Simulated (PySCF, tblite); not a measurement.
# C5H2FN: diradical character, part 3 of 4

tblite 0.8.0 and PySCF 2.14.0. Atoms count from 0. Earlier steps stand in the parts before.

### Step 13. Diradical character (C₅H₂FN (triplet)): CASSCF and SC-NEVPT2/def2-SVP (8,8), geometry of multiplicity 1

Job settings and geometry (Å):

```
{"job": {"kind": "cas", "basis": "def2-SVP", "active": "natural", "max": 8, "conv": 0.1, "loose": true}, "charge": 0, "high_spin_multiplicity": 3}
C      2.102191    -0.932047    -0.009389
C      0.976273    -0.485701    -0.001425
C     -0.357864     0.016286     0.008997
C     -1.448981    -0.904637     0.142150
N     -2.326959    -1.653226     0.249646
C     -0.646407     1.331333    -0.101796
F      0.290928     2.235111    -0.224063
H      3.102317    -1.326017    -0.016820
H     -1.664276     1.730786    -0.097556
```

With the program's defaults for keys left out, this is: CASSCF and SC-NEVPT2/def2-SVP spin states, gas phase.

Output:

```text
start orbitals: natural orbitals of the high-spin HF determinant (converged)
active space: 8 electrons in 8 orbitals, 20 closed; orbitals optimised for multiplicities 3 1
macro   0  E = -344.0594899953  dE =  0.000e+00  |g| = 1.548e-01
macro   1  E = -344.0670982998  dE = -7.608e-03  |g| = 4.786e-02
CASSCF converged, mean energy = -344.0670982998
2S+1 = 3  root 0  E(CAS) = -344.00262834  E(NEVPT2) = -344.83576032  occupations 1.940 1.934 1.908 1.032 0.970 0.092 0.066 0.057
2S+1 = 3  root 1  E(CAS) = -343.90805548  occupations 1.913 1.841 1.645 1.347 0.702 0.324 0.159 0.070
2S+1 = 1  root 0  E(CAS) = -344.13156826  E(NEVPT2) = -344.96839155  occupations 1.950 1.935 1.935 1.882 0.121 0.066 0.065 0.046
2S+1 = 1  root 1  E(CAS) = -343.86548193  occupations 1.972 1.945 1.911 1.008 0.989 0.087 0.049 0.039
2S+1 = 1  root 2  E(CAS) = -343.85962776  occupations 1.948 1.891 1.864 1.306 0.722 0.110 0.109 0.050
D(spin-spin) = -0.2428 cm-1, E/D = 0.044
D(spin-orbit) = 0.0006 cm-1, D(total) = -0.2427 cm-1, E/D = 0.044
```

Run time: 10 s. Hardware: 1 thread of Arm Neoverse N1, shared host; peak memory 0.48 GiB.

Diagnosis: the input is at fault (CASSCF threshold too loose), so its values are no properties of the molecule.

### Step 14. Diradical character (C5H2FN (triplet)): CASSCF and SC-NEVPT2/def2-SVP (6,6), geometry of multiplicity 3

Job settings and geometry (Å):

```
{"job": {"kind": "cas", "basis": "def2-SVP", "active": "natural", "max": 6}, "charge": 0, "high_spin_multiplicity": 3}
C      2.095465    -0.929857    -0.006770
C      0.929282    -0.530442     0.005184
C     -0.363992    -0.070397     0.017188
C     -1.442748    -0.958567     0.145649
N     -2.364427    -1.668393     0.250727
C     -0.661833     1.400914    -0.107459
F      0.378231     2.201921    -0.227483
H      3.111900    -1.280303    -0.017131
H     -1.654656     1.847012    -0.110161
```

Method: CASSCF and SC-NEVPT2/def2-SVP spin states, gas phase.

Output:

```text
start orbitals: natural orbitals of the high-spin HF determinant (converged)
active space: 6 electrons in 6 orbitals, 21 closed; orbitals optimised for multiplicities 3 1
macro   0  E = -344.0052270645  dE =  0.000e+00  |g| = 1.481e-01
macro   1  E = -344.0185447776  dE = -1.332e-02  |g| = 6.648e-02
macro   2  E = -344.0292754928  dE = -1.073e-02  |g| = 9.767e-02
macro   3  E = -344.0318257581  dE = -2.550e-03  |g| = 6.466e-02
macro   4  E = -344.0347542338  dE = -2.928e-03  |g| = 4.314e-02
macro   5  E = -344.0350782667  dE = -3.240e-04  |g| = 1.331e-02
macro   6  E = -344.0351169904  dE = -3.872e-05  |g| = 9.039e-03
macro   7  E = -344.0351259870  dE = -8.997e-06  |g| = 3.928e-03
macro   8  E = -344.0351291372  dE = -3.150e-06  |g| = 1.682e-03
macro   9  E = -344.0351301980  dE = -1.061e-06  |g| = 6.110e-04
macro  10  E = -344.0351302924  dE = -9.436e-08  |g| = 3.080e-04
macro  11  E = -344.0351303244  dE = -3.202e-08  |g| = 1.489e-04
CASSCF converged, mean energy = -344.0351303244
2S+1 = 3  root 0  E(CAS) = -343.99290985  E(NEVPT2) = -344.85777265  occupations 1.932 1.929 1.010 0.990 0.070 0.068
2S+1 = 3  root 1  E(CAS) = -343.86075941  E(NEVPT2) = -344.74939363  occupations 1.855 1.696 1.211 0.860 0.233 0.145
2S+1 = 1  root 0  E(CAS) = -344.07735080  E(NEVPT2) = -344.94703910  occupations 1.941 1.933 1.820 0.181 0.067 0.057
2S+1 = 1  root 1  E(CAS) = -343.84918721  E(NEVPT2) = -344.75199016  occupations 1.920 1.864 1.374 0.643 0.116 0.084
2S+1 = 1  root 2  E(CAS) = -343.84906092  E(NEVPT2) = -344.75368107  occupations 1.973 1.922 1.093 0.902 0.075 0.036
D(spin-spin) = -0.2205 cm-1, E/D = 0.006
D(spin-orbit) = 0.0010 cm-1, D(total) = -0.2205 cm-1, E/D = 0.008
```

It took 9.6 s on 1 thread of Arm Neoverse N1, shared host; peak memory 0.48 GiB.

Key values:

```csv
quantity,value
J (CASSCF),-9266 cm⁻¹
J (NEVPT2),-9796 cm⁻¹
low less high spin (NEVPT2),-56.0 kcal/mol
diradical index y0,0.18
zero-field D,-0.221 cm⁻¹
```

### Step 15. Diradical character (C5H2FN (triplet)): CASSCF and SC-NEVPT2/def2-SVP (8,8), geometry of multiplicity 3

The job, as its differences from that of step 14:

```diff
@@ -1,2 +1,2 @@
-{"job": {"kind": "cas", "basis": "def2-SVP", "active": "natural", "max": 6}, "charge": 0, "high_spin_multiplicity": 3}
+{"job": {"kind": "cas", "basis": "def2-SVP", "active": "natural", "max": 8}, "charge": 0, "high_spin_multiplicity": 3}
 C      2.095465    -0.929857    -0.006770
```

Level: CASSCF and SC-NEVPT2/def2-SVP spin states, gas phase.

Output:

```text
start orbitals: natural orbitals of the high-spin HF determinant (converged)
active space: 8 electrons in 8 orbitals, 20 closed; orbitals optimised for multiplicities 3 1
macro   0  E = -344.0603542812  dE =  0.000e+00  |g| = 1.366e-01
macro   1  E = -344.0663416083  dE = -5.987e-03  |g| = 4.352e-02
macro   2  E = -344.0669892029  dE = -6.476e-04  |g| = 1.078e-02
macro   3  E = -344.0670087997  dE = -1.960e-05  |g| = 4.021e-03
macro   4  E = -344.0670113880  dE = -2.588e-06  |g| = 1.990e-03
macro   5  E = -344.0670116575  dE = -2.695e-07  |g| = 5.484e-04
macro   6  E = -344.0670117265  dE = -6.899e-08  |g| = 2.839e-04
CASSCF converged, mean energy = -344.0670117265
2S+1 = 3  root 0  E(CAS) = -344.02596780  E(NEVPT2) = -344.85960639  occupations 1.943 1.932 1.914 1.016 0.987 0.086 0.068 0.054
2S+1 = 3  root 1  E(CAS) = -343.90430256  occupations 1.903 1.896 1.590 1.281 0.836 0.317 0.104 0.073
2S+1 = 1  root 0  E(CAS) = -344.10805565  E(NEVPT2) = -344.94663804  occupations 1.947 1.933 1.931 1.809 0.195 0.070 0.067 0.048
2S+1 = 1  root 1  E(CAS) = -343.88023283  occupations 1.939 1.912 1.774 1.300 0.763 0.169 0.088 0.055
2S+1 = 1  root 2  E(CAS) = -343.87677905  occupations 1.975 1.947 1.916 0.999 0.995 0.086 0.048 0.034
D(spin-spin) = -0.2017 cm-1, E/D = 0.010
D(spin-orbit) = 0.0006 cm-1, D(total) = -0.2017 cm-1, E/D = 0.009
```

Wall time 7.2 s (1 thread of Arm Neoverse N1, shared host); peak memory 0.48 GiB.

In short:

```csv
quantity,value
J (CASSCF),-9008 cm⁻¹
J (NEVPT2),-9551 cm⁻¹
low less high spin (NEVPT2),-54.6 kcal/mol
diradical index y0,0.20
zero-field D,-0.202 cm⁻¹
```

### Step 16. Diradical character (C5H2FN (triplet)): CASSCF and SC-NEVPT2/def2-SVP (2,2), geometry of multiplicity 3

The job, as its differences from that of step 15:

```diff
@@ -1,2 +1,2 @@
-{"job": {"kind": "cas", "basis": "def2-SVP", "active": "natural", "max": 8}, "charge": 0, "high_spin_multiplicity": 3}
+{"job": {"kind": "cas", "basis": "def2-SVP", "active": "magnetic"}, "charge": 0, "high_spin_multiplicity": 3}
 C      2.095465    -0.929857    -0.006770
```

Level: CASSCF and SC-NEVPT2/def2-SVP spin states, gas phase.

Output:

```text
start orbitals: natural orbitals of the high-spin HF determinant (converged)
active space: 2 electrons in 2 orbitals, 23 closed; orbitals optimised for multiplicities 3 1
macro   0  E = -343.9498582083  dE =  0.000e+00  |g| = 1.651e-01
macro   1  E = -343.9566607590  dE = -6.803e-03  |g| = 6.555e-02
macro   2  E = -343.9588359528  dE = -2.175e-03  |g| = 3.277e-02
macro   3  E = -343.9594873344  dE = -6.514e-04  |g| = 2.639e-02
macro   4  E = -343.9600339087  dE = -5.466e-04  |g| = 1.952e-02
macro   5  E = -343.9601302781  dE = -9.637e-05  |g| = 1.343e-02
macro   6  E = -343.9601749382  dE = -4.466e-05  |g| = 6.737e-03
macro   7  E = -343.9601883538  dE = -1.342e-05  |g| = 4.433e-03
macro   8  E = -343.9601916938  dE = -3.340e-06  |g| = 2.250e-03
macro   9  E = -343.9601924341  dE = -7.403e-07  |g| = 9.145e-04
macro  10  E = -343.9601926624  dE = -2.282e-07  |g| = 5.581e-04
macro  11  E = -343.9601927417  dE = -7.933e-08  |g| = 2.427e-04
CASSCF converged, mean energy = -343.9601927417
2S+1 = 3  root 0  E(CAS) = -343.91711701  E(NEVPT2) = -344.86085523  occupations 1.000 1.000
2S+1 = 1  root 0  E(CAS) = -344.00326847  E(NEVPT2) = -344.95575856  occupations 1.837 0.163
2S+1 = 1  root 1  E(CAS) = -343.71014218  E(NEVPT2) = -344.77049138  occupations 1.633 0.367
2S+1 = 1  root 2  E(CAS) = -343.56479349  E(NEVPT2) = -344.65746592  occupations 1.947 0.053
D(spin-spin) = -0.2510 cm-1, E/D = 0.056
D(spin-orbit) = 0.0000 cm-1, D(total) = -0.2510 cm-1, E/D = 0.056
```

It took 3.9 s on 1 thread of Arm Neoverse N1, shared host; peak memory 0.48 GiB.

From this job:

```
                   quantity           value
                 J (CASSCF)      -9454 cm⁻¹
                 J (NEVPT2)     -10414 cm⁻¹
low less high spin (NEVPT2)  -59.6 kcal/mol
         diradical index y0            0.16
               zero-field D     -0.251 cm⁻¹
```

### Step 17. Diradical character (C₅H₂FN (triplet)): HF/def2-SVP, geometry of multiplicity 3

The job, as its differences from that of step 16:

```diff
@@ -1,2 +1,2 @@
-{"job": {"kind": "cas", "basis": "def2-SVP", "active": "magnetic"}, "charge": 0, "high_spin_multiplicity": 3}
+{"job": {"kind": "bs", "xc": "HF", "basis": "def2-SVP", "rks": true, "grid": 1}, "charge": 0, "high_spin_multiplicity": 3}
 C      2.095465    -0.929857    -0.006770
```

With the program's defaults for keys left out, this is: HF/def2-SVP high-spin, broken-symmetry and restricted single points, gas phase.

Output:

```text
high-spin state, multiplicity 3
final grid: 89384 points
cycle   1  E = -343.7264042084  dE =  1.460e+00  |g| = 5.621e-01  |ddm| = 2.595e+00
cycle   2  E = -343.8389477491  dE = -1.125e-01  |g| = 4.447e-01  |ddm| = 8.902e-01
cycle   3  E = -343.9268648911  dE = -8.792e-02  |g| = 1.025e-01  |ddm| = 4.460e-01
cycle   4  E = -343.9370319815  dE = -1.017e-02  |g| = 5.078e-02  |ddm| = 1.746e-01
cycle   5  E = -343.9408204742  dE = -3.788e-03  |g| = 3.040e-02  |ddm| = 8.973e-02
cycle   6  E = -343.9432128391  dE = -2.392e-03  |g| = 2.152e-02  |ddm| = 7.065e-02
cycle   7  E = -343.9451826872  dE = -1.970e-03  |g| = 1.445e-02  |ddm| = 8.305e-02
cycle   8  E = -343.9462061719  dE = -1.023e-03  |g| = 1.179e-02  |ddm| = 5.439e-02
cycle   9  E = -343.9471759242  dE = -9.698e-04  |g| = 9.068e-03  |ddm| = 6.361e-02
cycle  10  E = -343.9478879096  dE = -7.120e-04  |g| = 6.135e-03  |ddm| = 6.850e-02
cycle  11  E = -343.9481837259  dE = -2.958e-04  |g| = 3.881e-03  |ddm| = 4.767e-02
cycle  12  E = -343.9482692383  dE = -8.551e-05  |g| = 2.638e-03  |ddm| = 2.139e-02
cycle  13  E = -343.9483127288  dE = -4.349e-05  |g| = 1.672e-03  |ddm| = 1.655e-02
cycle  14  E = -343.9483278662  dE = -1.514e-05  |g| = 1.077e-03  |ddm| = 9.663e-03
cycle  15  E = -343.9483324111  dE = -4.545e-06  |g| = 5.897e-04  |ddm| = 5.209e-03
cycle  16  E = -343.9483335701  dE = -1.159e-06  |g| = 4.042e-04  |ddm| = 2.197e-03
cycle  17  E = -343.9483341060  dE = -5.359e-07  |g| = 3.102e-04  |ddm| = 1.236e-03
cycle  18  E = -343.9483345688  dE = -4.628e-07  |g| = 2.316e-04  |ddm| = 1.216e-03
cycle  19  E = -343.9483348983  dE = -3.295e-07  |g| = 1.628e-04  |ddm| = 1.260e-03
cycle  20  E = -343.9483350715  dE = -1.732e-07  |g| = 1.041e-04  |ddm| = 1.058e-03
cycle  21  E = -343.9483351295  dE = -5.794e-08  |g| = 6.239e-05  |ddm| = 7.326e-04
cycle  22  E = -343.9483351434  dE = -1.389e-08  |g| = 4.334e-05  |ddm| = 3.232e-04
cycle  23  E = -343.9483351490  dE = -5.594e-09  |g| = 3.674e-05  |ddm| = 1.439e-04
converged SCF energy = -343.9483351490

broken-symmetry state, M_S = 0, start: spins of the second site flipped
final grid: 41264 points
cycle   1  E = -343.9700806995  dE = -5.782e-02  |g| = 8.231e-02  |ddm| = 3.516e-01
cycle   2  E = -343.9851888044  dE = -1.511e-02  |g| = 4.915e-02  |ddm| = 1.757e-01
cycle   3  E = -343.9926654060  dE = -7.477e-03  |g| = 2.236e-02  |ddm| = 1.783e-01
cycle   4  E = -343.9939585732  dE = -1.293e-03  |g| = 1.652e-02  |ddm| = 5.961e-02
cycle   5  E = -343.9948014472  dE = -8.429e-04  |g| = 1.319e-02  |ddm| = 4.427e-02
cycle   6  E = -343.9954788649  dE = -6.774e-04  |g| = 1.157e-02  |ddm| = 3.856e-02
cycle   7  E = -343.9965270791  dE = -1.048e-03  |g| = 9.112e-03  |ddm| = 7.054e-02
cycle   8  E = -343.9974317368  dE = -9.047e-04  |g| = 6.369e-03  |ddm| = 8.882e-02
cycle   9  E = -343.9977465001  dE = -3.148e-04  |g| = 3.430e-03  |ddm| = 5.877e-02
cycle  10  E = -343.9977996143  dE = -5.311e-05  |g| = 1.923e-03  |ddm| = 1.697e-02
cycle  11  E = -343.9978229369  dE = -2.332e-05  |g| = 1.108e-03  |ddm| = 2.104e-02
cycle  12  E = -343.9978261621  dE = -3.225e-06  |g| = 7.998e-04  |ddm| = 4.467e-03
cycle  13  E = -343.9978287076  dE = -2.546e-06  |g| = 6.209e-04  |ddm| = 2.777e-03
cycle  14  E = -343.9978308584  dE = -2.151e-06  |g| = 4.389e-04  |ddm| = 3.816e-03
cycle  15  E = -343.9978320742  dE = -1.216e-06  |g| = 2.704e-04  |ddm| = 2.746e-03
cycle  16  E = -343.9978324201  dE = -3.459e-07  |g| = 2.002e-04  |ddm| = 1.303e-03
cycle  17  E = -343.9978326179  dE = -1.978e-07  |g| = 1.430e-04  |ddm| = 1.038e-03
cycle  18  E = -343.9978327139  dE = -9.599e-08  |g| = 1.055e-04  |ddm| = 6.456e-04
cycle  19  E = -343.9978327747  dE = -6.085e-08  |g| = 6.263e-05  |ddm| = 6.208e-04
cycle  20  E = -343.9978327999  dE = -2.514e-08  |g| = 2.610e-05  |ddm| = 4.720e-04
cycle  21  E = -343.9978328032  dE = -3.281e-09  |g| = 1.116e-05  |ddm| = 1.767e-04
converged SCF energy = -343.9978328032

<S^2> high spin = 2.4143, broken symmetry = 1.0779
E(HS) - E(BS) = 10863.48 cm-1
J_noodleman = -10863.48 cm-1
J_unprojected = -5431.74 cm-1
J_yamaguchi = -8128.67 cm-1

restricted closed-shell singlet
final grid: 41264 points
cycle   1  E = -343.9656313326  dE = -2.716e-02  |g| = 1.367e-01  |ddm| = 4.322e-01
cycle   2  E = -343.9712236837  dE = -5.592e-03  |g| = 7.082e-02  |ddm| = 2.714e-01
cycle   3  E = -343.9733493247  dE = -2.126e-03  |g| = 3.083e-02  |ddm| = 1.020e-01
cycle   4  E = -343.9740850802  dE = -7.358e-04  |g| = 1.154e-02  |ddm| = 8.752e-02
cycle   5  E = -343.9741975123  dE = -1.124e-04  |g| = 7.256e-03  |ddm| = 2.704e-02
cycle   6  E = -343.9742665083  dE = -6.900e-05  |g| = 3.791e-03  |ddm| = 2.461e-02
cycle   7  E = -343.9742835814  dE = -1.707e-05  |g| = 1.270e-03  |ddm| = 1.374e-02
cycle   8  E = -343.9742858741  dE = -2.293e-06  |g| = 5.759e-04  |ddm| = 4.709e-03
cycle   9  E = -343.9742861954  dE = -3.213e-07  |g| = 2.499e-04  |ddm| = 1.411e-03
cycle  10  E = -343.9742862667  dE = -7.127e-08  |g| = 1.009e-04  |ddm| = 7.132e-04
cycle  11  E = -343.9742862771  dE = -1.044e-08  |g| = 4.758e-05  |ddm| = 2.887e-04
cycle  12  E = -343.9742862786  dE = -1.485e-09  |g| = 1.669e-05  |ddm| = 1.092e-04
converged SCF energy = -343.9742862786
```

Run time: 4.9 s. Hardware: 1 thread of Arm Neoverse N1, shared host; peak memory 0.48 GiB.

The high-spin determinant is itself spin-contaminated (⟨S²⟩ 2.41 against 2.00), which the projection doesn't allow for.

Key values:

```
                                                                           quantity           value
                                                                      J (Yamaguchi)      -8129 cm⁻¹
                                                      low less high spin, projected  -56.1 kcal/mol
closed shell less high spin (no spin gap: the broken-symmetry state lies far lower)  -16.3 kcal/mol
```

### Step 18. Diradical character (C5H2FN (triplet)): B3LYP/def2-SVP, geometry of multiplicity 3

The job, as its differences from that of step 17:

```diff
@@ -1,2 +1,2 @@
-{"job": {"kind": "bs", "xc": "HF", "basis": "def2-SVP", "rks": true, "grid": 1}, "charge": 0, "high_spin_multiplicity": 3}
+{"job": {"kind": "bs", "xc": "B3LYP", "basis": "def2-SVP", "rks": true, "grid": 1}, "charge": 0, "high_spin_multiplicity": 3}
 C      2.095465    -0.929857    -0.006770
```

Level: B3LYP/def2-SVP high-spin, broken-symmetry and restricted single points, gas phase.

Output:

```text
high-spin state, multiplicity 3
final grid: 41264 points
cycle   1  E = -345.8409008228  dE = -4.442e-02  |g| = 1.004e-01  |ddm| = 8.934e-01
cycle   2  E = -345.8418012127  dE = -9.004e-04  |g| = 1.387e-01  |ddm| = 2.874e-01
cycle   3  E = -345.8499402101  dE = -8.139e-03  |g| = 5.114e-02  |ddm| = 1.597e-01
cycle   4  E = -345.8514668145  dE = -1.527e-03  |g| = 2.736e-02  |ddm| = 5.915e-02
cycle   5  E = -345.8522904036  dE = -8.236e-04  |g| = 1.653e-02  |ddm| = 5.041e-02
cycle   6  E = -345.8526943061  dE = -4.039e-04  |g| = 6.193e-03  |ddm| = 4.697e-02
cycle   7  E = -345.8527210283  dE = -2.672e-05  |g| = 3.606e-03  |ddm| = 1.020e-02
cycle   8  E = -345.8527357532  dE = -1.472e-05  |g| = 1.022e-03  |ddm| = 7.367e-03
cycle   9  E = -345.8527370420  dE = -1.289e-06  |g| = 5.869e-04  |ddm| = 2.850e-03
cycle  10  E = -345.8527372814  dE = -2.394e-07  |g| = 2.523e-04  |ddm| = 1.066e-03
cycle  11  E = -345.8527373329  dE = -5.145e-08  |g| = 7.603e-05  |ddm| = 4.474e-04
cycle  12  E = -345.8527373363  dE = -3.450e-09  |g| = 3.471e-05  |ddm| = 1.210e-04
converged SCF energy = -345.8527373363

broken-symmetry state, M_S = 0, start: spins of the second site flipped
final grid: 41264 points
cycle   1  E = -345.9114908444  dE = -6.398e-02  |g| = 6.877e-02  |ddm| = 6.578e-01
cycle   2  E = -345.9126661966  dE = -1.175e-03  |g| = 1.081e-01  |ddm| = 2.582e-01
cycle   3  E = -345.9201130167  dE = -7.447e-03  |g| = 3.598e-02  |ddm| = 1.471e-01
cycle   4  E = -345.9215467541  dE = -1.434e-03  |g| = 2.696e-02  |ddm| = 6.565e-02
cycle   5  E = -345.9227986627  dE = -1.252e-03  |g| = 1.186e-02  |ddm| = 6.606e-02
cycle   6  E = -345.9237402797  dE = -9.416e-04  |g| = 9.292e-03  |ddm| = 8.071e-02
cycle   7  E = -345.9243237593  dE = -5.835e-04  |g| = 7.334e-03  |ddm| = 7.548e-02
cycle   8  E = -345.9246310446  dE = -3.073e-04  |g| = 5.062e-03  |ddm| = 6.274e-02
cycle   9  E = -345.9247444507  dE = -1.134e-04  |g| = 2.456e-03  |ddm| = 3.675e-02
cycle  10  E = -345.9247952039  dE = -5.075e-05  |g| = 1.821e-03  |ddm| = 3.141e-02
cycle  11  E = -345.9248074638  dE = -1.226e-05  |g| = 7.741e-04  |ddm| = 1.440e-02
cycle  12  E = -345.9248111499  dE = -3.686e-06  |g| = 7.262e-04  |ddm| = 1.437e-02
cycle  13  E = -345.9248114867  dE = -3.367e-07  |g| = 2.510e-04  |ddm| = 1.032e-03
cycle  14  E = -345.9248115090  dE = -2.238e-08  |g| = 3.085e-04  |ddm| = 5.890e-04
cycle  15  E = -345.9248115503  dE = -4.123e-08  |g| = 9.423e-05  |ddm| = 3.326e-04
cycle  16  E = -345.9248115592  dE = -8.884e-09  |g| = 8.387e-05  |ddm| = 2.540e-04
converged SCF energy = -345.9248115592

<S^2> high spin = 2.0247, broken symmetry = 0.0000
E(HS) - E(BS) = 15818.46 cm-1
J_noodleman = -15818.46 cm-1
J_unprojected = -7909.23 cm-1
J_yamaguchi = -7812.59 cm-1

restricted closed-shell singlet
final grid: 41264 points
cycle   1  E = -345.9024962356  dE =  1.556e-02  |g| = 2.684e-01  |ddm| = 4.239e-01
cycle   2  E = -345.8037650333  dE =  9.873e-02  |g| = 6.154e-01  |ddm| = 9.313e-01
cycle   3  E = -345.9235822868  dE = -1.198e-01  |g| = 7.194e-02  |ddm| = 6.691e-01
cycle   4  E = -345.9244900505  dE = -9.078e-04  |g| = 3.654e-02  |ddm| = 7.965e-02
cycle   5  E = -345.9247882937  dE = -2.982e-04  |g| = 1.058e-02  |ddm| = 3.363e-02
cycle   6  E = -345.9248097942  dE = -2.150e-05  |g| = 2.884e-03  |ddm| = 1.300e-02
cycle   7  E = -345.9248111770  dE = -1.383e-06  |g| = 1.207e-03  |ddm| = 3.533e-03
cycle   8  E = -345.9248115252  dE = -3.481e-07  |g| = 4.504e-04  |ddm| = 1.312e-03
cycle   9  E = -345.9248115701  dE = -4.490e-08  |g| = 1.413e-04  |ddm| = 4.410e-04
cycle  10  E = -345.9248115752  dE = -5.097e-09  |g| = 4.006e-05  |ddm| = 1.363e-04
converged SCF energy = -345.9248115752
```

Wall time 17 s (1 thread of Arm Neoverse N1, shared host); peak memory 0.48 GiB.

The broken-symmetry state collapsed to a closed shell, so its J has no meaning.

Key values:

```
                   quantity           value
closed shell less high spin  -45.2 kcal/mol
```

(Continued in part 4 of 4.)
